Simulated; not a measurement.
# 8 CH4 in a periodic box: molecular dynamics

The plan is to see how the packed molecules move, order and perhaps react. The start is relaxed first. Runs: 20 steps of 0.5 fs under a Langevin thermostat at 250 K; 20 steps of 0.5 fs under a Langevin thermostat at 250 K. The molecules were packed at random to 0.325 g/cm³.

All numbers below are computed with an electronic-structure code (DFT r2SCAN+D3(BJ), plane waves, PAW, scalar-relativistic, no spin polarisation).

1 further run of the same task is left out (it didn't finish).

## (1) Starting point

The cell holds 40 atoms (C8H32): a = 8.685 Å, b = 8.685 Å, c = 8.685 Å, α = 90.00°, β = 90.00°, γ = 90.00°.

The coordinates stand in the first input below.

## (2) Preparing the start

File input.yaml:

```yaml
crystal:
  lattice:
    - [8.685429, 0.0, 0.0]
    - [0.0, 8.685429, 0.0]
    - [0.0, 0.0, 8.685429]
  atoms:
    - { symbol: C, position: [0.3759277, 0.2779794, 0.9713239] }
    - { symbol: H, position: [0.3913081, 0.3977513, 1.0053541] }
    - { symbol: H, position: [0.2664647, 0.2356363, 1.0156505] }
    - { symbol: H, position: [0.4695636, 0.2088453, 1.0181507] }
    - { symbol: H, position: [0.3763746, 0.2696845, 0.8461403] }
    - { symbol: C, position: [0.7741102, 0.1327757, 0.3480487] }
    - { symbol: H, position: [0.7305534, 0.1176404, 0.2313712] }
    - { symbol: H, position: [0.6977782, 0.0748443, 0.429026] }
    - { symbol: H, position: [0.7789359, 0.2551347, 0.375342] }
    - { symbol: H, position: [0.8891733, 0.0834834, 0.3564558] }
    - { symbol: C, position: [0.0181253, 0.863834, 0.2110741] }
    - { symbol: H, position: [0.095006, 0.8261258, 0.3027659] }
    - { symbol: H, position: [-0.100399, 0.8368855, 0.24215] }
    - { symbol: H, position: [0.0479149, 0.8046523, 0.1045375] }
    - { symbol: H, position: [0.0299792, 0.9876725, 0.194843] }
    - { symbol: C, position: [0.9862798, 0.5810907, 0.6759558] }
    - { symbol: H, position: [1.1104538, 0.5710169, 0.661148] }
    - { symbol: H, position: [0.933159, 0.6090553, 0.5657918] }
    - { symbol: H, position: [0.9612722, 0.6720028, 0.7587178] }
    - { symbol: H, position: [0.9402342, 0.4722878, 0.7181656] }
    - { symbol: C, position: [0.6543209, 0.4453228, 0.5200225] }
    - { symbol: H, position: [0.7476868, 0.3622072, 0.5307247] }
    - { symbol: H, position: [0.6475576, 0.4855745, 0.4013887] }
    - { symbol: H, position: [0.6761105, 0.5427137, 0.5960499] }
    - { symbol: H, position: [0.5459287, 0.3907958, 0.5519268] }
    - { symbol: C, position: [0.0293219, 0.3087877, 0.9459942] }
    - { symbol: H, position: [-0.0069729, 0.3265456, 0.8272201] }
    - { symbol: H, position: [0.0563307, 0.1875699, 0.9637909] }
    - { symbol: H, position: [-0.0632377, 0.3428323, 1.0235417] }
    - { symbol: H, position: [0.1311674, 0.3782028, 0.969424] }
    - { symbol: C, position: [0.7423555, 0.9356381, 0.8040395] }
    - { symbol: H, position: [0.6297181, 0.9906329, 0.8093594] }
    - { symbol: H, position: [0.8272316, 1.0085901, 0.8607314] }
    - { symbol: H, position: [0.7750787, 0.9188606, 0.684091] }
    - { symbol: H, position: [0.7373937, 0.8244686, 0.8619762] }
    - { symbol: C, position: [0.2697078, 0.0546218, 0.2899583] }
    - { symbol: H, position: [0.3407227, 0.1410948, 0.3466966] }
    - { symbol: H, position: [0.2177765, -0.0200838, 0.376342] }
    - { symbol: H, position: [0.3409882, -0.0139469, 0.2127744] }
    - { symbol: H, position: [0.1793436, 0.1114233, 0.2240201] }
basis:
  ecutwfc: 500.0
kpoints:
  mp_grid: { grid: [1, 1, 1] }
hamiltonian:
  xc: r2scan
  dispersion: d3bj
scf:
  occupations: { method: fermi_dirac, width: 0.02 }
  lower_state_search: "off"
relax:
  f_tol: 0.3
  max_steps: 15
  adjacent_minimum: "off"
output:
  write_density: true
  write_potential: true
  elf: true
  volumetric_format: npy
```

Launch:

```
$ dft run input.yaml --threads 1 --pin off --max-ram 3072MiB --backend cpu --events-out ev --progress --plain --runs-dir out
```

Output (excerpt; [...] marks lines left out):

```text
Warning: the engine holds no damping parameters fitted to this dispersion correction and functional, so the run takes those fitted to r2scan beside the three-body term, which d3bj leaves out (hamiltonian.dispersion, under Limitations)
Warning: RAYON_NUM_THREADS=1 ignored (pool sized by the plan → 1); use --threads N
[...]
Pseudopotentials: kind: paw
Pseudopotential: C, paw, valence charge 4, recommended cutoff 500 eV (meta_gga), C.paw
Pseudopotential: H, paw, valence charge 1, recommended cutoff 500 eV (meta_gga), H.paw
Functional definition: r2SCAN
[...]
Crystal: 40 atoms, lattice volume = 655.200 Å³
Basis set: ecut = 500 eV, 16663 PW (Γ), exchange–correlation on 256×256×256 points (64 copies of the dense FFT grid, shifted against one another)
Bands: 72, of which v1, the nominal top of the filled ones, is band 32 counted from 1 (31 counted from 0)
Symmetry: 1 space group operations
Space group: P1 (ITA 1), of the structure as read, at distance tolerance 8.7e-5 Å
k-points: 1
[...]
SCF iter   1: F=-2532.802907 eV  HF=-2533.704962 eV  |F-HF|=9.02e-1  |Δ(HF+E_count)|=         —  Δρ=3.20e-3  dr2=1.00e-1  dr2_τ=2.14e0  ethr=1.77e-3  ⟨swp⟩=6.0  Hψ=360  notcnv=0  defer=26
[...]
relax step   1: F+E_penalty+E_count = -2532.85208809 eV  Δ(F+E_penalty+E_count) = +0.000e0 eV  max|allowed force component| = 8.291e-1 eV/Å  Δτ_max = 0.0000 Å  (7 SCF iters, dr2 threshold 1.00e-4 eV, accepted)
[...]
relax step   2: F+E_penalty+E_count = -2533.55224765 eV  Δ(F+E_penalty+E_count) = -7.002e-1 eV  max|allowed force component| = 1.841e-1 eV/Å  Δτ_max = 0.1948 Å  (8 SCF iters, accepted)
NSCF: frozen V_eff on 1 k-points
[...]
SCF iter   2: F=-2533.552248 eV  HF=-2533.552248 eV  |F-HF|=1.66e-9  |Δ(HF+E_count)|=   4.75e-9  Δρ=4.09e-7  dr2=7.20e-10  dr2_τ=1.19e-10  ethr=1.02e-11  ⟨swp⟩=8.0  Hψ=267  notcnv=0
[...]
NSCF: frozen V_eff on 1 k-points
[...]
```

## (3) The output, continued: start relaxed

The log, continued (excerpt; [...] marks lines left out):

```text
WARN: The output density's exchange-correlation potential varies sharply where the density is thin. Do not read a vacuum level from v_tot or v_xc, or from such a field of the output density. On a cell that repeats whose density bears no net charge and no dipole along the vacuum's axis use [...]
SCF converged after 2 iterations
Free energy (F): -2533.552248 eV
[...]
E sigma→0 (E₀):  -2533.552248 eV
Fermi energy:    -3.058218 eV
[...]
--- Forces (eV/Å), atoms counted from 1 ---
  atom   1  C      0.07783677    -0.01098595    -0.04633521
  atom   2  H      0.06665601    -0.10366636     0.00159961
  atom   3  H      0.18406471    -0.00861952    -0.00924162
  atom   4  H      0.09531905     0.09010526    -0.08706767
  atom   5  H      0.08094095    -0.02036916     0.10494000
  atom   6  C     -0.02128049    -0.00136331     0.00306311
  atom   7  H      0.03996833    -0.10758302     0.02100261
  atom   8  H      0.01606655     0.05714982    -0.07647027
[...]
--- Band table (eV) ---
[...]
    - { symbol: H, position: [0.05239381701773078, 0.1884253152574719, 0.9723957077742978] }
    - { symbol: H, position: [-0.07654964100695422, 0.34065412465773737, 1.0232632670644481] }
    - { symbol: H, position: [0.11496381469019638, 0.3840165250690849, 0.9681020495364021] }
    - { symbol: C, position: [0.742093865359327, 0.9358866470095957, 0.8042417816073024] }
    - { symbol: H, position: [0.6297900648018603, 0.9912062622270692, 0.8091050077507688] }
    - { symbol: H, position: [0.8269491510805917, 1.0085996847423564, 0.8608910396847458] }
    - { symbol: H, position: [0.7751339243674072, 0.9185898016885622, 0.6846500708897731] }
    - { symbol: H, position: [0.7366347425933686, 0.8250716074668751, 0.8624151378074617] }
    - { symbol: C, position: [0.28309394586098097, 0.06530139826673916, 0.2961377041104062] }
    - { symbol: H, position: [0.3598185538944833, 0.1491919923674759, 0.3481531493697206] }
    - { symbol: H, position: [0.22989089599172222, -0.004939855177447608, 0.384766694207927] }
    - { symbol: H, position: [0.3456737682060512, -0.00946950604818175, 0.21660438069896848] }
    - { symbol: H, position: [0.19330956150628767, 0.12470053372959407, 0.23273591202499916] }
```

Wall time 2.5 min (1 thread of Arm Neoverse V1, shared host); peak memory 1.5 GiB.

The steps of the relaxation:

```tsv
step	energy from step 1 (eV/cell)	largest force component (eV/Å)
1	0.0000	0.8291
2	-0.7002	0.1841
```

Step 1 is the start.

Largest move: H3, 0.19 Å.

## (4) Run 1

20 steps of 0.5 fs under a Langevin thermostat at 250 K, from the relaxed start.

File input.yaml:

```yaml
crystal:
  lattice:
    - [8.685429, 0.0, 0.0]
    - [0.0, 8.685429, 0.0]
    - [0.0, 0.0, 8.685429]
  atoms:
    - { symbol: C, position: [0.38934589, 0.27483799, 0.97239616] }
    - { symbol: H, position: [0.39780307, 0.39541625, 1.00649292] }
    - { symbol: H, position: [0.2858263, 0.22600406, 1.0215778] }
    - { symbol: H, position: [0.48803515, 0.21047868, 1.01462379] }
    - { symbol: H, position: [0.38187008, 0.26788314, 0.84717992] }
    - { symbol: C, position: [0.77427061, 0.12885318, 0.34410905] }
    - { symbol: H, position: [0.7323675, 0.10893366, 0.22772877] }
    - { symbol: H, position: [0.69630877, 0.07650064, 0.42738217] }
    - { symbol: H, position: [0.78000094, 0.25164749, 0.36425649] }
    - { symbol: H, position: [0.88847918, 0.07996382, 0.35745681] }
    - { symbol: C, position: [0.006282, 0.84980831, 0.2039938] }
    - { symbol: H, position: [0.08288017, 0.81541634, 0.29666802] }
    - { symbol: H, position: [-0.11158886, 0.82178589, 0.23414494] }
    - { symbol: H, position: [0.04110331, 0.79270052, 0.09820423] }
    - { symbol: H, position: [0.01544584, 0.97301812, 0.18817211] }
    - { symbol: C, position: [0.98755853, 0.58727789, 0.67181017] }
    - { symbol: H, position: [1.11160842, 0.57198797, 0.66095999] }
    - { symbol: H, position: [0.93802289, 0.61855787, 0.56125941] }
    - { symbol: H, position: [0.96315442, 0.67617344, 0.75658482] }
    - { symbol: H, position: [0.93569195, 0.48028363, 0.70981614] }
    - { symbol: C, position: [0.64974295, 0.45111916, 0.5252718] }
    - { symbol: H, position: [0.74514493, 0.37239446, 0.54408695] }
    - { symbol: H, position: [0.64805882, 0.48650392, 0.40472203] }
    - { symbol: H, position: [0.66517066, 0.55095284, 0.59912991] }
    - { symbol: H, position: [0.54240047, 0.39252602, 0.55277972] }
    - { symbol: C, position: [0.01822766, 0.30697256, 0.94888005] }
    - { symbol: H, position: [-0.01566271, 0.31501834, 0.82893523] }
    - { symbol: H, position: [0.05239382, 0.18842532, 0.97239571] }
    - { symbol: H, position: [-0.07654964, 0.34065412, 1.02326327] }
    - { symbol: H, position: [0.11496381, 0.38401653, 0.96810205] }
    - { symbol: C, position: [0.74209387, 0.93588665, 0.80424178] }
    - { symbol: H, position: [0.62979006, 0.99120626, 0.80910501] }
    - { symbol: H, position: [0.82694915, 1.00859968, 0.86089104] }
    - { symbol: H, position: [0.77513392, 0.9185898, 0.68465007] }
    - { symbol: H, position: [0.73663474, 0.82507161, 0.86241514] }
    - { symbol: C, position: [0.28309395, 0.0653014, 0.2961377] }
    - { symbol: H, position: [0.35981855, 0.14919199, 0.34815315] }
    - { symbol: H, position: [0.2298909, -0.00493986, 0.38476669] }
    - { symbol: H, position: [0.34567377, -0.00946951, 0.21660438] }
    - { symbol: H, position: [0.19330956, 0.12470053, 0.23273591] }
basis:
  ecutwfc: 500.0
kpoints:
  mp_grid: { grid: [1, 1, 1] }
hamiltonian:
  xc: r2scan
  dispersion: d3bj
scf:
  occupations: { method: fermi_dirac, width: 0.02 }
  lower_state_search: "off"
md:
  timestep: 0.5
  n_steps: 20
  ensemble: nvt_langevin
  temperature: 250.0
  initial_velocities: maxwell_boltzmann
  seed: 619172
  friction: 0.02
```

Launch:

```
$ dft run input.yaml --threads 1 --pin off --max-ram 3072MiB --backend cpu --events-out ev --progress --plain --runs-dir out
```

Output (excerpt; [...] marks lines left out):

```text
Warning: md: disabling space-group detection — thermal motion breaks the input geometry's symmetry, so no spatial operation reduces the k-mesh or symmetrises the density; time reversal is kept, so that k and −k are solved as one point where they differ and the mesh holds both, and exact [...]
Warning: the engine holds no damping parameters fitted to this dispersion correction and functional, so the run takes those fitted to r2scan beside the three-body term, which d3bj leaves out (hamiltonian.dispersion, under Limitations)
Warning: RAYON_NUM_THREADS=1 ignored (pool sized by the plan → 1); use --threads N
[...]
[... 4 set-up lines as earlier in the session ...]
[...]
Crystal: 40 atoms, lattice volume = 655.200 Å³
Basis set: ecut = 500 eV, 16663 PW (Γ), exchange–correlation on 256×256×256 points (64 copies of the dense FFT grid, shifted against one another)
Bands: 72, of which v1, the nominal top of the filled ones, is band 32 counted from 1 (31 counted from 0)
[... 1 set-up line as earlier in the session ...]
k-points: 1
[...]
SCF iter   1: F=-2533.510297 eV  HF=-2534.431360 eV  |F-HF|=9.21e-1  |Δ(HF+E_count)|=         —  Δρ=3.03e-3  dr2=8.60e-2  dr2_τ=2.14e0  ethr=1.77e-3  ⟨swp⟩=6.0  Hψ=360  notcnv=0  defer=25
[...]
md step     0: t =     0.00 fs  T =   243.7 K  F+E_penalty+E_count = -2533.55224766 eV  E_kin = 1.260285 eV  (9 SCF iters)
[...]
md step     2: t =     1.00 fs  T =   204.4 K  F+E_penalty+E_count = -2533.40602168 eV  E_kin = 1.056816 eV  (6 SCF iters)
[...]
md step     3: t =     1.50 fs  T =   171.8 K  F+E_penalty+E_count = -2533.26860521 eV  E_kin = 0.888154 eV  (6 SCF iters)
```

## (5) The output, continued: dynamics from the start

The log, continued (excerpt; [...] marks lines left out):

```text
[...]
md step     4: t =     2.00 fs  T =   147.8 K  F+E_penalty+E_count = -2533.14196460 eV  E_kin = 0.764165 eV  (6 SCF iters)
[...]
md step     8: t =     4.00 fs  T =   153.5 K  F+E_penalty+E_count = -2533.08746453 eV  E_kin = 0.793787 eV  (5 SCF iters)
[...]
md step    12: t =     6.00 fs  T =   150.0 K  F+E_penalty+E_count = -2533.00574481 eV  E_kin = 0.775797 eV  (5 SCF iters)
[...]
md step    16: t =     8.00 fs  T =   113.4 K  F+E_penalty+E_count = -2532.87719083 eV  E_kin = 0.586319 eV  (4 SCF iters)
[...]
md step    19: t =     9.50 fs  T =   182.4 K  F+E_penalty+E_count = -2533.24354190 eV  E_kin = 0.943163 eV  (5 SCF iters)
[...]
md step    20: t =    10.00 fs  T =   200.1 K  F+E_penalty+E_count = -2533.33894923 eV  E_kin = 1.034790 eV  (6 SCF iters)
[...]
Free energy (F): -2533.338949 eV
[...]
E sigma→0 (E₀):  -2533.338949 eV
Fermi energy:    -3.094817 eV
[...]
--- Forces (eV/Å), atoms counted from 1 ---
  atom   1  C      0.12326183     0.04500738     0.28402295
  atom   2  H     -0.17234967     0.61407182     0.34385877
  atom   3  H      0.18901983     0.15141081    -0.23471953
  atom   4  H      0.21106732    -0.29787514    -0.28285563
  atom   5  H      0.06484338    -0.48122382    -0.20354935
  atom   6  C     -0.78801373    -1.08778103     0.22499151
  atom   7  H      0.60839770     0.02347749    -0.03040631
  atom   8  H      0.11152005    -0.05948734     0.13366470
[...]
--- MD trajectory: 20 steps, t = 0.0 → 10.0 fs ---
  final state: T = 200.1 K   F+E_penalty+E_count = -2533.33894923 eV   E_kin = 1.034790 eV
```

Wall time 13 min (1 thread of Arm Neoverse V1, shared host); peak memory 1.6 GiB.

## (6) Frames and traces

The trajectory, every 2 steps (energies from step 0); msd is the mean square displacement from the start, the centre of mass held:

```tsv
time (fs)	T (K)	potential energy change (meV/atom)	msd H (Å²)	msd C (Å²)
0.0	244	0.0	0.000	0.000
1.0	204	3.7	0.001	0.000
2.0	148	10.3	0.002	0.000
3.0	144	13.0	0.004	0.000
4.0	154	11.6	0.005	0.001
5.0	161	11.0	0.007	0.001
6.0	150	13.7	0.010	0.001
7.0	120	17.4	0.012	0.001
8.0	113	16.9	0.014	0.002
9.0	162	11.0	0.016	0.002
10.0	200	5.3	0.018	0.002
```

time (fs), T (K) and a bar:
```
      0.0        244 ##############################
      0.5        230 ###########################
      1.0        204 #####################
      1.5        172 ##############
      2.0        148 ########
      2.5        143 #######
      3.0        144 ########
      3.5        149 #########
      4.0        154 ##########
      4.5        161 ###########
      5.0        161 ###########
      5.5        155 ##########
      6.0        150 #########
      6.5        130 ####
      7.0        120 ##
      7.5        111 
      8.0        113 #
      8.5        138 ######
      9.0        162 ############
      9.5        182 ################
     10.0        200 ####################
```

Pair distribution over the second half of the run:

```tsv
r (Å)	g H–H	g C–H	g C–C
0.68	0.00	0.00	0.00
0.84	0.00	0.00	0.00
1.00	0.00	16.36	0.00
1.16	0.00	18.25	0.00
1.32	0.00	0.00	0.00
1.48	0.00	0.00	0.00
1.64	1.98	0.00	0.00
1.80	7.81	0.00	0.00
1.96	0.82	0.00	0.00
2.12	0.41	0.00	0.00
2.28	0.27	0.07	0.00
2.44	0.45	0.15	0.00
2.60	0.61	0.74	0.00
2.76	0.72	1.02	0.00
2.92	1.01	1.06	0.00
3.08	0.84	0.42	0.58
3.24	0.97	0.67	1.69
3.40	0.90	1.04	4.36
3.56	0.71	0.95	0.61
3.72	1.12	1.05	0.00
3.88	0.72	1.15	0.37
4.04	0.84	0.94	0.37
4.20	1.06	0.92	1.17
```

First peaks of g(r) (not always the tallest), and, where a minimum follows, the mean number of second-named atoms round a first-named one up to the next minimum:

```tsv
pair	peak (Å)	height	minimum (Å)	neighbours
H–H	1.80	7.8	2.20	3.4
C–H	1.08	33.7	1.32	4.0
C–C	3.40	4.4	3.64	1.8
```

## (7) Positions and forces

Positions (Å) and forces (eV/Å):

```xyz
40
Lattice="8.685 0.000 0.000 0.000 8.685 0.000 0.000 0.000 8.685" Properties=species:S:1:pos:R:3:forces:R:3 pbc="T T T" time_fs=5.0 T=161 dE=0.4402
C     3.382    2.373    8.441    0.861    0.963    0.290
H     3.460    3.454    8.681   -0.110   -0.634    0.064
H     2.535    1.952    8.930   -0.541   -0.071    0.073
H     4.251    1.865    8.884   -0.027    0.168   -0.685
H     3.285    2.322    7.355    0.248   -0.430    0.194
C     6.738    1.133    2.955   -1.131    0.435    1.242
H     6.325    0.965    1.966    0.768    0.005   -0.366
H     5.993    0.646    3.598    0.198    0.013    0.139
H     6.673    2.198    3.242    0.279   -0.751   -0.652
H     7.707    0.719    3.230   -0.108    0.076   -0.616
C     0.073    7.372    1.800   -0.676    0.742   -0.235
H     0.728    7.158    2.638    0.086   -0.305   -0.357
H    -0.962    7.209    2.091   -0.014   -0.220   -0.030
H     0.276    6.880    0.863    0.314   -0.769    0.052
H     0.145    8.423    1.535    0.019    0.069    0.296
C     8.607    5.096    5.830   -0.188    0.511   -0.205
H     9.674    4.933    5.728    0.088    0.111    0.011
H     8.162    5.373    4.875    0.217    0.164    0.032
H     8.384    5.865    6.577    0.184   -0.135   -0.190
H     8.140    4.182    6.128   -0.194   -0.391    0.209
C     5.654    3.911    4.547   -0.510   -0.128   -0.625
H     6.493    3.225    4.624   -0.085    0.220    0.161
H     5.515    4.198    3.491    0.525    0.303    0.399
H     5.817    4.768    5.208   -0.380   -0.229   -0.244
H     4.729    3.353    4.723    0.195    0.169    0.630
C     0.146    2.681    8.250   -0.341   -0.362   -0.193
H    -0.089    2.650    7.191    0.073    0.157   -0.022
H     0.519    1.689    8.480   -0.150   -0.138    0.334
H    -0.774    2.903    8.797    0.312   -0.029    0.034
H     0.943    3.387    8.450   -0.220    0.211   -0.028
C     6.413    8.131    6.993    0.292    0.061   -0.182
H     5.451    8.621    6.975   -0.245    0.108    0.431
H     7.178    8.749    7.471   -0.144    0.130   -0.417
H     6.625    7.895    5.956    0.470    0.102   -0.069
H     6.404    7.204    7.539   -0.385   -0.385    0.253
C     2.450    0.583    2.583    0.761   -0.983   -0.200
H     3.120    1.309    3.006    0.041    0.310    0.456
H     1.964   -0.072    3.298    0.131    0.403    0.355
H     3.068   -0.073    1.959   -0.205    0.154   -0.066
H     1.711    1.049    1.972   -0.409    0.375   -0.276
40
Lattice="8.685 0.000 0.000 0.000 8.685 0.000 0.000 0.000 8.685" Properties=species:S:1:pos:R:3:forces:R:3 pbc="T T T" time_fs=10.0 T=200 dE=0.2133
C     3.377    2.362    8.441    0.123    0.045    0.284
H     3.460    3.417    8.618   -0.172    0.614    0.344
H     2.534    1.945    8.982    0.189    0.151   -0.235
H     4.286    1.924    8.832    0.211   -0.298   -0.283
H     3.262    2.272    7.371    0.065   -0.481   -0.204
C     6.739    1.144    2.942   -0.788   -1.088    0.225
H     6.429    0.980    1.908    0.608    0.024   -0.030
H     5.971    0.628    3.526    0.112   -0.059    0.134
H     6.639    2.166    3.204    0.229    0.716   -0.141
H     7.706    0.729    3.231   -0.170    0.217   -0.412
C     0.068    7.380    1.816   -0.439   -0.177   -1.079
H     0.738    7.119    2.618    0.232   -0.076   -0.003
H    -0.954    7.253    2.141   -0.256   -0.180    0.074
H     0.228    6.774    0.908    0.066    0.006    0.553
H     0.172    8.416    1.508    0.131   -0.052    0.198
C     8.628    5.096    5.814   -0.296   -0.178    0.191
H     9.695    4.939    5.705    0.145   -0.116    0.076
H     8.231    5.416    4.857   -0.069    0.172   -0.037
H     8.452    5.863    6.580   -0.016   -0.260   -0.256
H     8.128    4.155    6.093    0.330    0.618   -0.089
C     5.659    3.906    4.527   -0.597    0.064    0.379
H     6.525    3.274    4.578    0.284    0.032    0.132
H     5.505    4.275    3.534    0.152    0.198   -0.653
H     5.757    4.750    5.196   -0.027    0.045    0.202
H     4.779    3.318    4.772   -0.034   -0.035    0.220
C     0.136    2.692    8.245   -0.237   -0.758    0.159
H    -0.048    2.582    7.180    0.200    0.202   -0.031
H     0.551    1.726    8.568   -0.353    0.362    0.105
H    -0.837    2.872    8.722    0.463    0.037    0.033
H     0.875    3.464    8.464   -0.377    0.003   -0.162
C     6.401    8.117    7.016   -0.587   -0.454   -0.168
H     5.413    8.620    6.999    0.620   -0.227    0.322
H     7.185    8.789    7.370   -0.204   -0.094   -0.048
H     6.592    7.829    5.972    0.174    0.005    0.387
H     6.361    7.198    7.649   -0.008    0.786   -0.480
C     2.459    0.585    2.591    0.167    0.102    0.252
H     3.115    1.338    3.055   -0.432   -0.119   -0.208
H     1.968   -0.017    3.364    0.197    0.326   -0.145
H     3.100   -0.073    2.002   -0.157    0.005   -0.083
H     1.690    1.034    1.942    0.520   -0.076    0.476
```

On run 1: Against a set 250 K the second half averages 148 K with a spread of 27 K (in equilibrium 40 atoms would scatter by about 32 K, over a far longer run); 13 meV/atom has gone into potential energy, and a thermostat that acts over some 50 fs has not made it up in 10 fs. Over the second half H atoms stand 0.1 Å (root mean square) from where they began, and the farthest move is 0.3 Å.

[end of part 1 of 2]
